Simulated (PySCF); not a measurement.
# Ways to converge the SCF of TeC, part 4 of 4

PySCF 2.14.0; each run moves one setting of the base script, with the edits that it forces.

## 6. DIIS space 2

Run 4 changes DIIS space: default → 2.

Input file input.py:

```python
from pyscf import gto, scf, mcscf, mrpt

mol = gto.M(
    atom='Te 0 0 0; C 0 0 2.03',
    basis='x2c-svpall',
    charge=0,
    spin=0,
    verbose=4,
)
mf = scf.ROHF(mol)
mf = mf.sfx2c1e()
mf.diis_space = 2
mf.kernel()
mc = mcscf.CASSCF(mf, 5, 6)
mc.kernel()
mc.analyze()
mrpt.NEVPT(mc).kernel()
mf.dip_moment()
print('orbital energies (hartree):', mf.mo_energy[..., max(0, mol.nelec[1]-3):mol.nelec[0]+3].round(4))
```

Started as:

```console
$ python input.py
```

Log:

```text
[lines on the frontier levels of each cycle are left out]
[... 27 set-up lines left out, the same as in an earlier log ...]
diis_space = 2
[... 12 set-up lines left out, the same as in an earlier log ...]
init E= -6827.64482268414
cycle= 1 E= -6827.85532599523  delta_E= -0.211  |g|= 0.524  |ddm|= 1.23
cycle= 2 E= -6827.65182372839  delta_E= 0.204  |g|= 1.01  |ddm|= 1.18
cycle= 3 E= -6827.97423424397  delta_E= -0.322  |g|= 0.0624  |ddm|= 0.686
cycle= 4 E= -6827.97689465985  delta_E= -0.00266  |g|= 0.0226  |ddm|= 0.092
cycle= 5 E= -6827.97747673497  delta_E= -0.000582  |g|= 0.0132  |ddm|= 0.0439
cycle= 6 E= -6827.97771993219  delta_E= -0.000243  |g|= 0.0144  |ddm|= 0.0368
cycle= 7 E= -6827.97776757885  delta_E= -4.76e-05  |g|= 0.00649  |ddm|= 0.0122
cycle= 8 E= -6827.97782597466  delta_E= -5.84e-05  |g|= 0.00493  |ddm|= 0.0131
cycle= 9 E= -6827.97785022866  delta_E= -2.43e-05  |g|= 0.00313  |ddm|= 0.00972
cycle= 10 E= -6827.97786055608  delta_E= -1.03e-05  |g|= 0.00318  |ddm|= 0.00591
cycle= 11 E= -6827.97786533963  delta_E= -4.78e-06  |g|= 0.00162  |ddm|= 0.00314
cycle= 12 E= -6827.97786902521  delta_E= -3.69e-06  |g|= 0.00136  |ddm|= 0.00366
cycle= 13 E= -6827.97787032369  delta_E= -1.3e-06  |g|= 0.00101  |ddm|= 0.0028
cycle= 14 E= -6827.97787095345  delta_E= -6.3e-07  |g|= 0.000725  |ddm|= 0.00128
cycle= 15 E= -6827.97787131909  delta_E= -3.66e-07  |g|= 0.000402  |ddm|= 0.000966
cycle= 16 E= -6827.97787157175  delta_E= -2.53e-07  |g|= 0.000294  |ddm|= 0.0012
cycle= 17 E= -6827.97787161633  delta_E= -4.46e-08  |g|= 0.000296  |ddm|= 0.000858
cycle= 18 E= -6827.97787164338  delta_E= -2.7e-08  |g|= 0.000112  |ddm|= 0.000341
cycle= 19 E= -6827.97787165379  delta_E= -1.04e-08  |g|= 6.13e-05  |ddm|= 0.000187
cycle= 20 E= -6827.97787165972  delta_E= -5.92e-09  |g|= 2.68e-05  |ddm|= 0.000232
cycle= 21 E= -6827.97787166005  delta_E= -3.36e-10  |g|= 2.46e-05  |ddm|= 0.000117
Extra cycle  E= -6827.97787165996  delta_E= 8.91e-11  |g|= 2.87e-05  |ddm|= 4.75e-05
converged SCF energy = -6827.97787165996

******** <class 'pyscf.mcscf.mc1step.CASSCF'> ********
CAS (3e+3e, 5o), ncore = 26, nvir = 19
max_cycle_macro = 50
max_cycle_micro = 4
conv_tol = 1e-07
conv_tol_grad = None
orbital rotation max_stepsize = 0.02
orbital rotation threshold for CI restart = 0.01
augmented hessian ah_max_cycle = 30
augmented hessian ah_conv_tol = 1e-12
augmented hessian ah_linear dependence = 1e-14
augmented hessian ah_level shift = 1e-08
augmented hessian ah_start_tol = 2.5
augmented hessian ah_start_cycle = 3
augmented hessian ah_grad_trust_region = 3
kf_trust_region = 3
kf_interval = 4
ci_response_space = 4
ci_grad_trust_region = 3
with_dep4 0
natorb = False
canonicalization = True
sorting_mo_energy = False
ao2mo_level = 2
internal_rotation = False
******** <class 'pyscf.fci.direct_spin1.FCISolver'> ********
max. cycles = 50
conv_tol = 1e-08
davidson only = False
linear dependence = 1e-12
level shift = 0.001
max iter space = 12
nroots = 1
pspace_size = 400
spin = None
CASCI E = -6828.03386860152  S^2 = 0.0000000
Set conv_tol_grad to 0.000316228
macro iter   1 ( 21 JK    4 micro), CASSCF E = -6828.04565061365  dE = -1.17820121e-02  S^2 = 0.0000000
               |grad[o]|=0.0741  |grad[c]|=0.0268  |ddm|=0.0278  |maxRot[o]|=0.309
macro iter   2 ( 21 JK    4 micro), CASSCF E = -6828.05263631802  dE = -6.98570437e-03  S^2 = 0.0000000
               |grad[o]|=0.0534  |grad[c]|=0.0465  |ddm|=0.0258  |maxRot[o]|=0.159
macro iter   3 ( 20 JK    4 micro), CASSCF E = -6828.05555563488  dE = -2.91931685e-03  S^2 = 0.0000000
               |grad[o]|=0.0347  |grad[c]|=0.0375  |ddm|=0.0291  |maxRot[o]|=0.125
macro iter   4 ( 20 JK    4 micro), CASSCF E = -6828.05739073085  dE = -1.83509598e-03  S^2 = 0.0000000
               |grad[o]|=0.0274  |grad[c]|=0.0176  |ddm|=0.0118  |maxRot[o]|=0.178
macro iter   5 ( 14 JK    4 micro), CASSCF E = -6828.05767430938  dE = -2.83578532e-04  S^2 = 0.0000000
               |grad[o]|=0.0136  |grad[c]|=0.00761  |ddm|=0.00736  |maxRot[o]|=0.123
macro iter   6 ( 11 JK    4 micro), CASSCF E = -6828.05771372514  dE = -3.94157578e-05  S^2 = 0.0000000
               |grad[o]|=0.00517  |grad[c]|=0.000342  |ddm|=0.0009  |maxRot[o]|=0.0232
macro iter   7 (  6 JK    2 micro), CASSCF E = -6828.05771605904  dE = -2.33389983e-06  S^2 = 0.0000000
               |grad[o]|=0.00033  |grad[c]|=9.53e-05  |ddm|=0.000451  |maxRot[o]|=0.00786
macro iter   8 (  3 JK    1 micro), CASSCF E = -6828.05771611597  dE = -5.69307304e-08  S^2 = 0.0000000
               |grad[o]|=7.49e-05  |grad[c]|=9.91e-05  |ddm|=0.00011  |maxRot[o]|=0.00108
1-step CASSCF converged in   8 macro (116 JK  27 micro) steps
CASSCF canonicalization
Density matrix diagonal elements [1.9588983  1.87993763 1.87993763 0.14061322 0.14061322]
CASSCF energy = -6828.05771611597
CASCI E = -6828.05771611597  E(CI) = -7.51135755832365  S^2 = 0.0000000
Natural occ [1.9588983  1.88345167 1.88345167 0.13709918 0.13709918]
Natural orbital (expansion on meta-Lowdin AOs) in CAS space
               #1        #2        #3        #4        #5
0 Te 1s          0.00004   0.00000  -0.00000   0.00000   0.00000
0 Te 2s         -0.00006  -0.00000   0.00000  -0.00000  -0.00000
0 Te 3s          0.00005   0.00000  -0.00000  -0.00000  -0.00000
0 Te 4s         -0.00015  -0.00000   0.00000   0.00000   0.00000
0 Te 5s         -0.09258   0.00000  -0.00000   0.00000   0.00000
0 Te 6s          0.01487   0.00000  -0.00000  -0.00000  -0.00000
0 Te 2px         0.00000  -0.00001  -0.00001   0.00002  -0.00003
0 Te 2py         0.00000  -0.00001   0.00001  -0.00003  -0.00002
0 Te 2pz        -0.00010  -0.00000   0.00000  -0.00000  -0.00000
0 Te 3px        -0.00000   0.00005   0.00004  -0.00015   0.00021
0 Te 3py        -0.00000   0.00004  -0.00005   0.00021   0.00015
0 Te 3pz         0.00069   0.00000  -0.00000   0.00000   0.00000
0 Te 4px         0.00000  -0.00047  -0.00036   0.00058  -0.00082
0 Te 4py         0.00000  -0.00036   0.00047  -0.00082  -0.00058
0 Te 4pz        -0.00154  -0.00000   0.00000   0.00000  -0.00000
0 Te 5px        -0.00000   0.67491   0.51827   0.29964  -0.42866
0 Te 5py        -0.00000   0.51827  -0.67491  -0.42866  -0.29964
0 Te 5pz         0.07504  -0.00000   0.00000  -0.00000  -0.00000
0 Te 6px         0.00000  -0.01080  -0.00829  -0.02043   0.02923
0 Te 6py         0.00000  -0.00829   0.01080   0.02923   0.02043
0 Te 6pz        -0.00287   0.00000  -0.00000   0.00000   0.00000
0 Te 3dxy        0.00000   0.00000  -0.00000  -0.00000  -0.00000
0 Te 3dyz        0.00000  -0.00018   0.00023  -0.00047  -0.00033
0 Te 3dz^2      -0.00068  -0.00000   0.00000  -0.00000  -0.00000
0 Te 3dxz        0.00000  -0.00023  -0.00018   0.00033  -0.00047
0 Te 3dx2-y2    -0.00000   0.00000   0.00000   0.00000  -0.00000
[... 132 lines left out ...]
pop of  1 C 3dz^2         0.00495
pop of  1 C 3dxz          0.00125
pop of  1 C 3dx2-y2       0.00000
 ** Mulliken atomic charges  **
charge of    0Te =      0.20238
charge of    1C =     -0.20238
Mulliken spin population analysis on meta-Lowdin AOs:
 ** Mulliken pop on meta-lowdin orthogonal AOs  **
 ** Mulliken pop  **
pop of  0 Te 1s           0.00000
pop of  0 Te 2s          -0.00000
pop of  0 Te 3s          -0.00000
pop of  0 Te 4s           0.00000
pop of  0 Te 5s          -0.00000
pop of  0 Te 6s          -0.00000
pop of  0 Te 2px          0.00000
pop of  0 Te 2py          0.00000
pop of  0 Te 2pz         -0.00000
pop of  0 Te 3px          0.00000
pop of  0 Te 3py         -0.00000
pop of  0 Te 3pz         -0.00000
pop of  0 Te 4px          0.00000
pop of  0 Te 4py          0.00000
pop of  0 Te 4pz         -0.00000
pop of  0 Te 5px         -0.00000
pop of  0 Te 5py         -0.00000
pop of  0 Te 5pz          0.00000
pop of  0 Te 6px         -0.00000
pop of  0 Te 6py         -0.00000
pop of  0 Te 6pz         -0.00000
pop of  0 Te 3dxy        -0.00000
pop of  0 Te 3dyz         0.00000
pop of  0 Te 3dz^2        0.00000
pop of  0 Te 3dxz        -0.00000
pop of  0 Te 3dx2-y2      0.00000
pop of  0 Te 4dxy        -0.00000
pop of  0 Te 4dyz        -0.00000
pop of  0 Te 4dz^2        0.00000
pop of  0 Te 4dxz        -0.00000
pop of  0 Te 4dx2-y2      0.00000
pop of  0 Te 5dxy        -0.00000
pop of  0 Te 5dyz         0.00000
pop of  0 Te 5dz^2        0.00000
pop of  0 Te 5dxz         0.00000
pop of  0 Te 5dx2-y2      0.00000
pop of  1 C 1s            0.00000
pop of  1 C 2s            0.00000
pop of  1 C 3s           -0.00000
pop of  1 C 2px           0.00000
pop of  1 C 2py           0.00000
pop of  1 C 2pz          -0.00000
pop of  1 C 3px           0.00000
pop of  1 C 3py          -0.00000
pop of  1 C 3pz           0.00000
pop of  1 C 3dxy          0.00000
pop of  1 C 3dyz          0.00000
pop of  1 C 3dz^2        -0.00000
pop of  1 C 3dxz          0.00000
pop of  1 C 3dx2-y2      -0.00000
 ** Mulliken atomic charges  **
charge of    0Te =     52.00000
charge of    1C =      6.00000
spop of 0 Te 1s         0.00000
spop of 0 Te 2s        -0.00000
spop of 0 Te 3s        -0.00000
spop of 0 Te 4s         0.00000
spop of 0 Te 5s        -0.00000
spop of 0 Te 6s        -0.00000
spop of 0 Te 2px        0.00000
spop of 0 Te 2py        0.00000
spop of 0 Te 2pz       -0.00000
spop of 0 Te 3px        0.00000
spop of 0 Te 3py       -0.00000
spop of 0 Te 3pz       -0.00000
spop of 0 Te 4px        0.00000
spop of 0 Te 4py        0.00000
spop of 0 Te 4pz       -0.00000
spop of 0 Te 5px       -0.00000
spop of 0 Te 5py       -0.00000
spop of 0 Te 5pz        0.00000
spop of 0 Te 6px       -0.00000
spop of 0 Te 6py       -0.00000
spop of 0 Te 6pz       -0.00000
spop of 0 Te 3dxy      -0.00000
spop of 0 Te 3dyz       0.00000
spop of 0 Te 3dz^2      0.00000
spop of 0 Te 3dxz      -0.00000
spop of 0 Te 3dx2-y2    0.00000
spop of 0 Te 4dxy      -0.00000
spop of 0 Te 4dyz      -0.00000
spop of 0 Te 4dz^2      0.00000
spop of 0 Te 4dxz      -0.00000
spop of 0 Te 4dx2-y2    0.00000
spop of 0 Te 5dxy      -0.00000
spop of 0 Te 5dyz       0.00000
spop of 0 Te 5dz^2      0.00000
spop of 0 Te 5dxz       0.00000
spop of 0 Te 5dx2-y2    0.00000
spop of 1 C 1s          0.00000
spop of 1 C 2s          0.00000
spop of 1 C 3s         -0.00000
spop of 1 C 2px         0.00000
spop of 1 C 2py         0.00000
spop of 1 C 2pz        -0.00000
spop of 1 C 3px         0.00000
spop of 1 C 3py        -0.00000
spop of 1 C 3pz         0.00000
spop of 1 C 3dxy        0.00000
spop of 1 C 3dyz        0.00000
spop of 1 C 3dz^2      -0.00000
spop of 1 C 3dxz        0.00000
spop of 1 C 3dx2-y2    -0.00000
Mulliken atomic spins:
spin of  0Te =      0.00000
spin of  1C =      0.00000

******** <class 'pyscf.mrpt.nevpt2.NEVPT'> ********
NEVPT2 (3e+3e, 5o), ncore = 26, nvir = 19
root = 0
Natural occ [1.9588983  1.88345167 1.88345167 0.13709918 0.13709918]
Natural orbital (expansion on meta-Lowdin AOs) in CAS space
               #1        #2        #3        #4        #5
0 Te 1s          0.00004   0.00000  -0.00000   0.00000   0.00000
0 Te 2s         -0.00006  -0.00000   0.00000  -0.00000  -0.00000
0 Te 3s          0.00005   0.00000  -0.00000  -0.00000  -0.00000
0 Te 4s         -0.00015  -0.00000   0.00000   0.00000   0.00000
0 Te 5s         -0.09258   0.00000  -0.00000   0.00000   0.00000
0 Te 6s          0.01487   0.00000  -0.00000  -0.00000  -0.00000
0 Te 2px         0.00000  -0.00001  -0.00001   0.00002  -0.00003
0 Te 2py         0.00000  -0.00001   0.00001  -0.00003  -0.00002
0 Te 2pz        -0.00010  -0.00000   0.00000  -0.00000  -0.00000
0 Te 3px        -0.00000   0.00005   0.00004  -0.00015   0.00021
0 Te 3py        -0.00000   0.00004  -0.00005   0.00021   0.00015
0 Te 3pz         0.00069   0.00000  -0.00000   0.00000   0.00000
0 Te 4px         0.00000  -0.00047  -0.00036   0.00058  -0.00082
0 Te 4py         0.00000  -0.00036   0.00047  -0.00082  -0.00058
0 Te 4pz        -0.00154  -0.00000   0.00000   0.00000  -0.00000
0 Te 5px        -0.00000   0.67491   0.51827   0.29964  -0.42866
0 Te 5py        -0.00000   0.51827  -0.67491  -0.42866  -0.29964
0 Te 5pz         0.07504  -0.00000   0.00000  -0.00000  -0.00000
0 Te 6px         0.00000  -0.01080  -0.00829  -0.02043   0.02923
0 Te 6py         0.00000  -0.00829   0.01080   0.02923   0.02043
0 Te 6pz        -0.00287   0.00000  -0.00000   0.00000   0.00000
0 Te 3dxy        0.00000   0.00000  -0.00000  -0.00000  -0.00000
0 Te 3dyz        0.00000  -0.00018   0.00023  -0.00047  -0.00033
0 Te 3dz^2      -0.00068  -0.00000   0.00000  -0.00000  -0.00000
0 Te 3dxz        0.00000  -0.00023  -0.00018   0.00033  -0.00047
0 Te 3dx2-y2    -0.00000   0.00000   0.00000   0.00000  -0.00000
0 Te 4dxy       -0.00000  -0.00000   0.00000   0.00000   0.00000
0 Te 4dyz        0.00000  -0.00150   0.00196  -0.00439  -0.00307
0 Te 4dz^2       0.00262  -0.00000  -0.00000  -0.00000  -0.00000
0 Te 4dxz        0.00000  -0.00196  -0.00150   0.00307  -0.00439
0 Te 4dx2-y2     0.00000  -0.00000  -0.00000  -0.00000   0.00000
0 Te 5dxy        0.00000   0.00000  -0.00000   0.00000   0.00000
0 Te 5dyz       -0.00000   0.02937  -0.03824   0.02605   0.01821
0 Te 5dz^2       0.01073  -0.00000   0.00000  -0.00000  -0.00000
0 Te 5dxz       -0.00000   0.03824   0.02937  -0.01821   0.02605
0 Te 5dx2-y2    -0.00000   0.00000   0.00000  -0.00000   0.00000
1 C 1s           0.01590   0.00000  -0.00000   0.00000  -0.00000
1 C 2s           0.90799   0.00000  -0.00000   0.00000   0.00000
1 C 3s           0.04975   0.00000  -0.00000  -0.00000  -0.00000
1 C 2px         -0.00000   0.41369   0.31767  -0.48753   0.69747
1 C 2py         -0.00000   0.31767  -0.41369   0.69747   0.48753
1 C 2pz          0.39729   0.00000  -0.00000   0.00000   0.00000
1 C 3px         -0.00000   0.02056   0.01579  -0.00142   0.00203
1 C 3py         -0.00000   0.01579  -0.02056   0.00203   0.00142
1 C 3pz          0.01806   0.00000   0.00000  -0.00000  -0.00000
1 C 3dxy         0.00000   0.00000  -0.00000   0.00000   0.00000
1 C 3dyz         0.00000  -0.01553   0.02023  -0.00199  -0.00139
1 C 3dz^2       -0.01031  -0.00000   0.00000  -0.00000  -0.00000
1 C 3dxz         0.00000  -0.02023  -0.01553   0.00139  -0.00199
1 C 3dx2-y2     -0.00000   0.00000   0.00000  -0.00000   0.00000
<CAS-nat-orb|mo-hf>  27     25       0.43917969
<CAS-nat-orb|mo-hf>  27     26      -0.73620485
<CAS-nat-orb|mo-hf>  27     27       0.51320966
<CAS-nat-orb|mo-hf>  28     28       0.84620930
<CAS-nat-orb|mo-hf>  28     29       0.53034591
<CAS-nat-orb|mo-hf>  29     28      -0.53034591
<CAS-nat-orb|mo-hf>  29     29       0.84620930
<CAS-nat-orb|mo-hf>  30     30       0.97327681
<CAS-nat-orb|mo-hf>  31     31       0.97327681
Sr    (-1)',   E = -0.02400729183385
Si    (+1)',   E = -0.00013596322243
Sijrs (0)  ,   E = -0.04147851605179
Sijr  (+1) ,   E = -0.00625512886251
Srsi  (-1) ,   E = -0.04230779719957
Srs   (-2) ,   E = -0.02752654827950
Sij   (+2) ,   E = -0.00057654240240
Sir   (0)' ,   E = -0.04175641870750
Nevpt2 Energy = -0.184044206559547
Dipole moment(X, Y, Z, Debye): -0.00000, -0.00000, -1.62053
orbital energies (hartree): [-0.4211 -0.3567 -0.3567  0.0153  0.0153  0.1441]
```

Run time: 3.8 s. Hardware: 1 thread, shared host.

Result: E(SCF) = -6827.977872 Eh (no change), 21 cycles, E(CAS) − E(SCF) = -0.07984 Eh, NEVPT2 = -0.18404 Eh, μ = 1.62 D (of the SCF density).

Natural occupations of the active orbitals: 1.96, 1.88, 1.88, 0.14, 0.14. 4 lie more than 0.1 from a whole number, so several configurations matter.

## 7. Comparison

What follows sums up all 4 parts.

```csv
run,E(SCF) (hartree),from base (eV),cycles,SCF dipole (D),after the SCF
base,-6827.977872,0,10,1.62,"NEVPT2 correlation -7.181 eV (from the SCF energy, the CASSCF gain included)"
level shift 0.1 hartree,-6827.977872,0.0000,12,1.62,"NEVPT2 correlation -7.181 eV (from the SCF energy, the CASSCF gain included)"
point-group symmetry on,-6827.977872,0.0000,10,1.62,"NEVPT2 correlation -7.181 eV (from the SCF energy, the CASSCF gain included)"
initial guess hcore,-6827.977872,0.0000,14,1.62,"NEVPT2 correlation -7.181 eV (from the SCF energy, the CASSCF gain included)"
DIIS space 2,-6827.977872,0.0000,21,1.62,"NEVPT2 correlation -7.181 eV (from the SCF energy, the CASSCF gain included)"
```

Wall time on 1 thread, shared host, start-up included: base 3.7 s; level shift 0.1 hartree 3.6 s; point-group symmetry on 3.7 s; initial guess hcore 3.7 s; DIIS space 2 3.8 s.

Distance from each run's final energy (log10 hartree) by cycle:

```csv
run,cycle 1,cycle 2,cycle 3,cycle 5,cycle 8,cycle 12
base,-0.9,-0.5,-2.4,-3.6,-7.5,done
level shift 0.1 hartree,-0.8,-0.7,-1.9,-3.3,-6.1,< -11
point-group symmetry on,-0.9,-0.5,-2.4,-3.6,-7.5,done
initial guess hcore,1.1,0.9,0.7,-0.1,-2.6,-7.9
DIIS space 2,-0.9,-0.5,-2.4,-3.4,-4.3,-5.6
```

What this shows: With level shift 0.1 hartree or point-group symmetry on or initial guess hcore or DIIS space 2 the SCF ends at the base energy. The base needs 10 cycles and the run with DIIS space 2 needs 21.
